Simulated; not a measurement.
# CH₄SZn: geometry optimisation

The task: find the minimum of CH₄SZn nearest to the start.

Computed with an electronic-structure code. Level: RHF/def2-TZVP.

### Step 1. Where the work starts

SMILES `S[CH2][ZnH]`, 7 atoms, charge 0, spin multiplicity 1.

Atoms are counted from 1 here; the program's logs count them from 0.

Bond lengths: S1–C2 1.850 Å, S1–H4 1.364 Å, C2–Zn3 1.951 Å, C2–H5 1.109 Å, C2–H6 1.111 Å, Zn3–H7 1.545 Å. Angles: C2–S1–H4 97.5°, S1–C2–Zn3 107.1°, S1–C2–H5 110.5°, S1–C2–H6 103.9°, Zn3–C2–H5 117.7°, Zn3–C2–H6 110.2°, H5–C2–H6 106.6°, C2–Zn3–H7 176.0°.

As a file:

```xyz
7
charge 0, multiplicity 1
S    -1.50729    0.69715   -0.50494
C    -0.11273    0.30227    0.64472
Zn    1.32293   -0.45839   -0.43554
H    -1.75771   -0.57532   -0.92651
H    -0.47755   -0.28950    1.50926
H     0.19161    1.29288    1.04489
H     2.40194   -1.03708   -1.37758
```

### Step 2. Relaxation

input.yaml reads:

```yaml
crystal:
  periodic: [false, false, false]
  atoms:
    - { symbol: S, position_ang: [-1.50729, 0.697145, -0.504943] }
    - { symbol: C, position_ang: [-0.112732, 0.302266, 0.644718] }
    - { symbol: Zn, position_ang: [1.322927, -0.458393, -0.435542] }
    - { symbol: H, position_ang: [-1.757709, -0.575317, -0.926514] }
    - { symbol: H, position_ang: [-0.477554, -0.2895, 1.509262] }
    - { symbol: H, position_ang: [0.191614, 1.292876, 1.044895] }
    - { symbol: H, position_ang: [2.401944, -1.037077, -1.377576] }
basis:
  gaussian: { orbitals: def2-TZVP }
hamiltonian:
  xc: hf
output:
  forces: true
relax:
  f_tol: 0.003
  max_steps: 120
```

Started as:

```
dft run input.yaml --threads 1 --pin off --max-ram 2560MiB --backend cpu --events-out ev --progress --plain --runs-dir out
```

Standard output (excerpt; [...] marks lines left out):

```text
Warning: RAYON_NUM_THREADS=1 ignored (pool sized by the plan → 1); use --threads N
[...]
Functional definition: HF
[...]
1127 factors; integrals over basis functions are off by at most 2.8e-4 eV
[...]
mean field -60287.34658832 eV, -2215.5191228894 hartree, gradient 6.2e-5 eV, S^2 0.000000; 0 other end points of the search recorded, 0 dependent functions left out
[...]
reference -60287.34658832 eV, -2215.5191228894 hartree; 28, 28 occupied and 112, 112 virtual orbitals, 1127 factors
relax step   1: F+E_penalty+E_count = -60287.34658832 eV  Δ(F+E_penalty+E_count) = +0.000e0 eV  max|allowed force component| = 1.171e0 eV/Å  Δτ_max = 0.0000 Å  (41 SCF iters, accepted)
[...]
relax step   7: F+E_penalty+E_count = -60287.42811046 eV  Δ(F+E_penalty+E_count) = -6.352e-5 eV  max|allowed force component| = 1.314e-2 eV/Å  Δτ_max = 0.0076 Å  (43 SCF iters, accepted)
[...]
relax step   8: F+E_penalty+E_count = -60287.42811886 eV  Δ(F+E_penalty+E_count) = -8.396e-6 eV  max|allowed force component| = 2.082e-3 eV/Å  Δτ_max = 0.0017 Å  (42 SCF iters, accepted)
1127 factors; integrals over basis functions are off by at most 2.8e-4 eV
[...]
mean field -60287.42811886 eV, -2215.5221190815 hartree, gradient 1.1e-5 eV, S^2 0.000000; 1 other end points of the search recorded, 0 dependent functions left out
[...]
reference -60287.42811886 eV, -2215.5221190815 hartree; 28, 28 occupied and 112, 112 virtual orbitals, 1127 factors
Total energy: -60287.42811886 eV, -2215.5221190815 hartree
Atom 0 at    -1.631894     0.649433    -0.359226 Å, force     0.000976    -0.001722    -0.000260 eV/Å
Atom 1 at    -0.140031     0.312799     0.640860 Å, force    -0.001630    -0.000633    -0.002082 eV/Å
Atom 2 at     1.335084    -0.472579    -0.457087 Å, force     0.000175     0.000564     0.000377 eV/Å
Atom 3 at    -1.730038    -0.493983    -1.027177 Å, force     0.000155     0.001618     0.001028 eV/Å
Atom 4 at    -0.413757    -0.264185     1.513792 Å, force     0.000444     0.000385     0.000353 eV/Å
Atom 5 at     0.169847     1.290529     0.993389 Å, force     0.000123    -0.000045     0.000544 eV/Å
Atom 6 at     2.471989    -1.090015    -1.350252 Å, force    -0.000243    -0.000168     0.000040 eV/Å
Dipole moment:     0.274035    -0.172495     0.161923 e Å
```

Run time: 33 s. Hardware: 1 thread of Arm Neoverse V2, shared host; peak memory 0.29 GiB.

Along the way:

```
step  energy from step 1 (eV)  largest force component (eV/Å)
   1                   0.0000                          1.1706
   2                  -0.0644                          0.4241
   3                  -0.0762                          0.1593
   4                  -0.0778                          0.1269
   5                  -0.0809                          0.0509
   6                  -0.0815                          0.0181
   7                  -0.0815                          0.0131
   8                  -0.0815                          0.0021
```

Close pairs (by a distance rule), those that changed most:

```
  bond  before (Å)  after (Å)  change (Å)
C2–Zn3       1.951      2.000      +0.048
 S1–H4       1.364      1.328      -0.036
 C2–H5       1.109      1.082      -0.028
Zn3–H7       1.545      1.572      +0.027
 C2–H6       1.111      1.085      -0.026
 S1–C2       1.850      1.827      -0.023
```

### Step 3. What came out

```
             quantity      value
        energy gained  0.0815 eV
root mean square move    0.103 Å
        dipole moment     1.74 D
```

What this shows: Bond lengths: S1–C2 1.827 Å, S1–H4 1.328 Å, C2–Zn3 2.000 Å, C2–H5 1.082 Å, C2–H6 1.085 Å, Zn3–H7 1.572 Å. Angles: C2–S1–H4 100.2°, S1–C2–Zn3 112.0°, S1–C2–H5 109.5°, S1–C2–H6 104.2°, Zn3–C2–H5 114.9°, Zn3–C2–H6 108.8°, H5–C2–H6 106.9°, C2–Zn3–H7 178.6°. No frequencies were computed here.
